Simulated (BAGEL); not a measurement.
# [CH6NSi2]− (SMILES C1[SiH2][N-][SiH2]1) at 4 levels

Aim: a comparison of 4 runs (B3LYP/6-31G*, B3LYP/def2-SVP, PBE0/def2-SVP, RI-MP2/def2-SVP) of [CH6NSi2]−. 

Program for the calculation: BAGEL 1.2.2.

## (1) The structure to begin with

The species is [CH6NSi2]− (10 atoms), meant as a singlet with charge -1. As SMILES, `C1[SiH2][N-][SiH2]1`. The coordinates come from a GFN2-xTB relaxation.

Bond lengths: C1–Si2 1.911 Å, Si2–N3 1.715 Å, C1–Si4 1.911 Å, N3–Si4 1.715 Å, C1–H5 1.091 Å, C1–H6 1.091 Å, Si2–H7 1.494 Å, Si2–H8 1.494 Å, Si4–H9 1.494 Å, Si4–H10 1.494 Å. Some angles: C1–Si2–N3 91.9°, Si2–C1–Si4 82.1°, Si2–N3–Si4 94.0°, C1–Si4–N3 91.9°, C1–Si2–H7 111.9°, C1–Si2–H8 111.7°, N3–Si2–H7 119.0°, N3–Si2–H8 119.0°, Si2–C1–H5 116.4°, Si2–C1–H6 116.2°.

## (2) The energy at B3LYP/6-31G(d) (density fitting with qzvpp-jkfit, spherical functions) (run 1)

The input, calc.json:

```json
{ "bagel": [

{
  "title": "molecule",
  "basis": "6-31gs.json",
  "df_basis": "qzvpp-jkfit",
  "angstrom": true,
  "geometry": [
    { "atom": "C", "xyz": [   -0.814180,    0.521550,   -0.070430 ] },
    { "atom": "Si", "xyz": [   -0.278590,   -1.310990,    0.002600 ] },
    { "atom": "N", "xyz": [    1.377070,   -0.882450,    0.129230 ] },
    { "atom": "Si", "xyz": [    1.070260,    0.803760,    0.068490 ] },
    { "atom": "H", "xyz": [   -1.286880,    0.851770,   -0.996300 ] },
    { "atom": "H", "xyz": [   -1.418460,    0.880900,    0.763610 ] },
    { "atom": "H", "xyz": [   -0.927480,   -2.036330,    1.135660 ] },
    { "atom": "H", "xyz": [   -0.740510,   -2.070450,   -1.198320 ] },
    { "atom": "H", "xyz": [    1.421510,    1.647480,    1.249930 ] },
    { "atom": "H", "xyz": [    1.597250,    1.594770,   -1.084460 ] }
  ]
},
{ "title": "ks", "xc_func": "b3lyp", "charge": -1 },
{ "title": "print", "file": "orbitals.molden", "orbitals": true }

]}
```

The basis set 6-31G* is read from a file made from the Basis Set Exchange's data (not shown).

The run is started by

```bash
BAGEL_NUM_THREADS=1 BAGEL calc.json > calc.out
```

What it wrote:

```text
* using 1 threads per process

  ===============================================================
  ===============================================================

  *** Geometry ***

  { "atom" : "C", "xyz" : [     -1.538577,      0.985587,     -0.133093 ] },
  { "atom" : "Si", "xyz" : [     -0.526459,     -2.477412,      0.004913 ] },
  { "atom" : "N", "xyz" : [      2.602285,     -1.667589,      0.244209 ] },
  { "atom" : "Si", "xyz" : [      2.022498,      1.518886,      0.129427 ] },
  { "atom" : "H", "xyz" : [     -2.431851,      1.609612,     -1.882734 ] },
  { "atom" : "H", "xyz" : [     -2.680501,      1.664660,      1.443014 ] },
  { "atom" : "H", "xyz" : [     -1.752683,     -3.848106,      2.146086 ] },
  { "atom" : "H", "xyz" : [     -1.399361,     -3.912583,     -2.264497 ] },
  { "atom" : "H", "xyz" : [      2.686265,      3.113286,      2.362025 ] },
  { "atom" : "H", "xyz" : [      3.018365,      3.013679,     -2.049332 ] },

  Number of auxiliary basis functions:      516

  Since a DF basis is specified, we compute 2- and 3-index integrals:
    o Being stored without compression. Storage requirement is 0.024 GB

  Number of basis functions:       76
  Number of electrons      :       47

    * METHOD: MOLECULE                             0.28

  *** Kohn-Sham DFT ***

    * Removing 19254 points whose weight is below 1.00e-10
    * Grid points: 129806

  === Nuclear Repulsion ===
   216.6938094988

       - DIIS with orbital gradients will be used.

  === KS iteration (b3lyp / 6-31gs.json) ===
      0       -640.83781179          0.14332110           0.38
      1       -650.60355142          0.09947621           0.37
      2       -623.24930580          0.23772788           0.36
      3       -652.31458427          0.17816652           0.36
      4       -662.20715271          0.15897629           0.37
      5       -659.63169333          0.16242194           0.36
[... 16 lines of this table left out ...]
     22       -675.47407801          0.00000002           0.37
     23       -675.47407801          0.00000001           0.37
    * SCF iteration converged.

    * Permanent dipole moment:
           (    0.987232,    -0.632065,     0.087746) a.u.

    * METHOD: KS                                   9.42

    * METHOD: PRINT                                0.02

  ===============================================================
```

Run time: 9.9 s. Hardware: 1 thread of Arm Neoverse V1, shared host; peak memory 0.48 GiB.

## (3) The energy at B3LYP/def2-SVP (density fitting with qzvpp-jkfit) (run 2)

The input, job.json:

```json
{ "bagel" : [

{
  "title" : "molecule",
  "basis" : "svp",
  "df_basis" : "qzvpp-jkfit",
  "angstrom" : true,
  "geometry" : [
    { "atom" : "C", "xyz" : [   -0.814180,    0.521550,   -0.070430 ] },
    { "atom" : "Si", "xyz" : [   -0.278590,   -1.310990,    0.002600 ] },
    { "atom" : "N", "xyz" : [    1.377070,   -0.882450,    0.129230 ] },
    { "atom" : "Si", "xyz" : [    1.070260,    0.803760,    0.068490 ] },
    { "atom" : "H", "xyz" : [   -1.286880,    0.851770,   -0.996300 ] },
    { "atom" : "H", "xyz" : [   -1.418460,    0.880900,    0.763610 ] },
    { "atom" : "H", "xyz" : [   -0.927480,   -2.036330,    1.135660 ] },
    { "atom" : "H", "xyz" : [   -0.740510,   -2.070450,   -1.198320 ] },
    { "atom" : "H", "xyz" : [    1.421510,    1.647480,    1.249930 ] },
    { "atom" : "H", "xyz" : [    1.597250,    1.594770,   -1.084460 ] }
  ]
},
{
  "title" : "ks",
  "xc_func" : "b3lyp",
  "charge" : -1
},
{
  "title" : "print",
  "file" : "orbitals.molden",
  "orbitals" : true
}

]}
```

The run is started by

```bash
BAGEL_NUM_THREADS=1 BAGEL job.json > job.out
```

What it wrote:

```text
* using 1 threads per process

  ===============================================================
  ===============================================================

  *** Geometry ***

  { "atom" : "C", "xyz" : [     -1.538577,      0.985587,     -0.133093 ] },
  { "atom" : "Si", "xyz" : [     -0.526459,     -2.477412,      0.004913 ] },
  { "atom" : "N", "xyz" : [      2.602285,     -1.667589,      0.244209 ] },
  { "atom" : "Si", "xyz" : [      2.022498,      1.518886,      0.129427 ] },
  { "atom" : "H", "xyz" : [     -2.431851,      1.609612,     -1.882734 ] },
  { "atom" : "H", "xyz" : [     -2.680501,      1.664660,      1.443014 ] },
  { "atom" : "H", "xyz" : [     -1.752683,     -3.848106,      2.146086 ] },
  { "atom" : "H", "xyz" : [     -1.399361,     -3.912583,     -2.264497 ] },
  { "atom" : "H", "xyz" : [      2.686265,      3.113286,      2.362025 ] },
  { "atom" : "H", "xyz" : [      3.018365,      3.013679,     -2.049332 ] },

  Number of auxiliary basis functions:      516

  Since a DF basis is specified, we compute 2- and 3-index integrals:
    o Being stored without compression. Storage requirement is 0.036 GB

  Number of basis functions:       94
  Number of electrons      :       47

    * METHOD: MOLECULE                             0.28

  *** Kohn-Sham DFT ***

    * Removing 19254 points whose weight is below 1.00e-10
    * Grid points: 129806

  === Nuclear Repulsion ===
   216.6938094988

       - DIIS with orbital gradients will be used.

  === KS iteration (b3lyp / svp) ===
      0       -641.32509468          0.11536437           0.48
      1       -646.33566556          0.11082297           0.45
      2       -615.65388771          0.21292132           0.45
      3       -655.30318913          0.12755527           0.45
      4       -672.45350168          0.06596752           0.45
      5       -674.07128654          0.04202952           0.45
      6       -674.71152086          0.02841482           0.45
      7       -675.09796151          0.01542912           0.46
      8       -675.22734438          0.00731046           0.44
      9       -675.26236011          0.00079351           0.44
     10       -675.26275954          0.00008203           0.44
     11       -675.26276428          0.00002218           0.44
     12       -675.26276458          0.00000972           0.45
     13       -675.26276463          0.00000068           0.46
     14       -675.26276463          0.00000055           0.46
     15       -675.26276463          0.00000018           0.45
     16       -675.26276463          0.00000005           0.45
     17       -675.26276463          0.00000001           0.45
     18       -675.26276463          0.00000000           0.46
    * SCF iteration converged.

    * Permanent dipole moment:
           (    0.821725,    -0.526057,     0.071988) a.u.

    * METHOD: KS                                   9.37

    * METHOD: PRINT                                0.02

  ===============================================================
```

It took 9.9 s on 1 thread of Arm Neoverse V1, shared host; peak memory 0.57 GiB.

Run 3 isn't shown in full; the table further down has it.

## (4) A single-point energy at RI-MP2/def2-SVP (density fitting with qzvpp-jkfit) (run 4)

The input, job.json:

```json
{ "bagel": [

{
  "title": "molecule",
  "basis": "svp",
  "df_basis": "qzvpp-jkfit",
  "angstrom": true,
  "geometry": [
    { "atom": "C", "xyz": [      -0.814180,       0.521550,      -0.070430 ] },
    { "atom": "Si", "xyz": [      -0.278590,      -1.310990,       0.002600 ] },
    { "atom": "N", "xyz": [       1.377070,      -0.882450,       0.129230 ] },
    { "atom": "Si", "xyz": [       1.070260,       0.803760,       0.068490 ] },
    { "atom": "H", "xyz": [      -1.286880,       0.851770,      -0.996300 ] },
    { "atom": "H", "xyz": [      -1.418460,       0.880900,       0.763610 ] },
    { "atom": "H", "xyz": [      -0.927480,      -2.036330,       1.135660 ] },
    { "atom": "H", "xyz": [      -0.740510,      -2.070450,      -1.198320 ] },
    { "atom": "H", "xyz": [       1.421510,       1.647480,       1.249930 ] },
    { "atom": "H", "xyz": [       1.597250,       1.594770,      -1.084460 ] }
  ]
},

{
  "title": "hf",
  "charge": -1
},

{
  "title": "mp2",
  "charge": -1,
  "ncore": 12
}

]}
```

The run is started by

```bash
BAGEL_NUM_THREADS=1 BAGEL job.json > job.out
```

What it wrote:

```text
* using 1 threads per process

  ===============================================================
  ===============================================================

  *** Geometry ***

  { "atom" : "C", "xyz" : [     -1.538577,      0.985587,     -0.133093 ] },
  { "atom" : "Si", "xyz" : [     -0.526459,     -2.477412,      0.004913 ] },
  { "atom" : "N", "xyz" : [      2.602285,     -1.667589,      0.244209 ] },
[... 6 lines of this table left out ...]
  { "atom" : "H", "xyz" : [      3.018365,      3.013679,     -2.049332 ] },

  Number of auxiliary basis functions:      516

  Since a DF basis is specified, we compute 2- and 3-index integrals:
    o Being stored without compression. Storage requirement is 0.036 GB

  Number of basis functions:       94
  Number of electrons      :       47

    * METHOD: MOLECULE                             0.28

  *** RHF ***

  === Nuclear Repulsion ===
   216.6938094988

      * DIIS with orbital gradients will be used.

  === RHF iteration (svp) ===
      0       -673.11804796          0.01926274           0.08
      1       -673.27234546          0.01432039           0.08
      2       -673.41736684          0.00189738           0.08
[... 10 lines of this table left out ...]
     13       -673.42081242          0.00000001           0.08
    * SCF iteration converged.

    * Permanent dipole moment:
           (    0.952076,    -0.609560,     0.084188) a.u.

    * METHOD: HF                                   1.33

  *** RHF ***

  === Nuclear Repulsion ===
   216.6938094988

      * DIIS with orbital gradients will be used.

  === RHF iteration (svp) ===
      0       -673.42081242          0.00000000           0.08
    * SCF iteration converged.

    * Permanent dipole moment:
           (    0.952076,    -0.609560,     0.084188) a.u.

  === DF-MP2 calculation ===

    * freezing 12 orbitals
    * 3-index integral transformation done
    * assembly done

      MP2 correlation energy:   -0.5142645553      0.05

      MP2 total energy:       -673.9350769762

    * METHOD: MP2                                  0.22

  ===============================================================
```

Run time: 2 s. Hardware: 1 thread of Arm Neoverse V1, shared host; peak memory 0.14 GiB.

## (5) The series

```csv
run,level,frozen core orbitals,energy (Eh),HOMO energy (eV),LUMO energy (eV),HOMO–LUMO gap (eV),wall time
1,"B3LYP/6-31G* (density fitting with qzvpp-jkfit, spherical functions)",–,-675.474078,-0.19,5.24,5.43,9.9 s
2,B3LYP/def2-SVP (density fitting with qzvpp-jkfit),–,-675.262765,-0.36,5.30,5.67,9.9 s
3,PBE0/def2-SVP (density fitting with qzvpp-jkfit),–,-674.865908,-0.67,5.44,6.11,9 s
4,RI-MP2/def2-SVP (density fitting with qzvpp-jkfit),12,-673.935077,–,–,–,2 s
```

## (6) Outcome

```
                                           quantity          value
                                run 4: total energy  -673.93508 Eh
run 4: correlation energy (12 core orbitals frozen)     -514.3 mEh
```

Among the like runs compared (one geometry, species and surroundings), the HOMO–LUMO gap runs from 5.43 eV (B3LYP/6-31G*) to 6.11 eV (PBE0/def2-SVP). The two ends differ in method and basis. The empty levels of an anion lie above zero and hang on the basis. Totals of different functionals can't be ranked against each other. All runs together took 31 s, the longest 9.9 s.
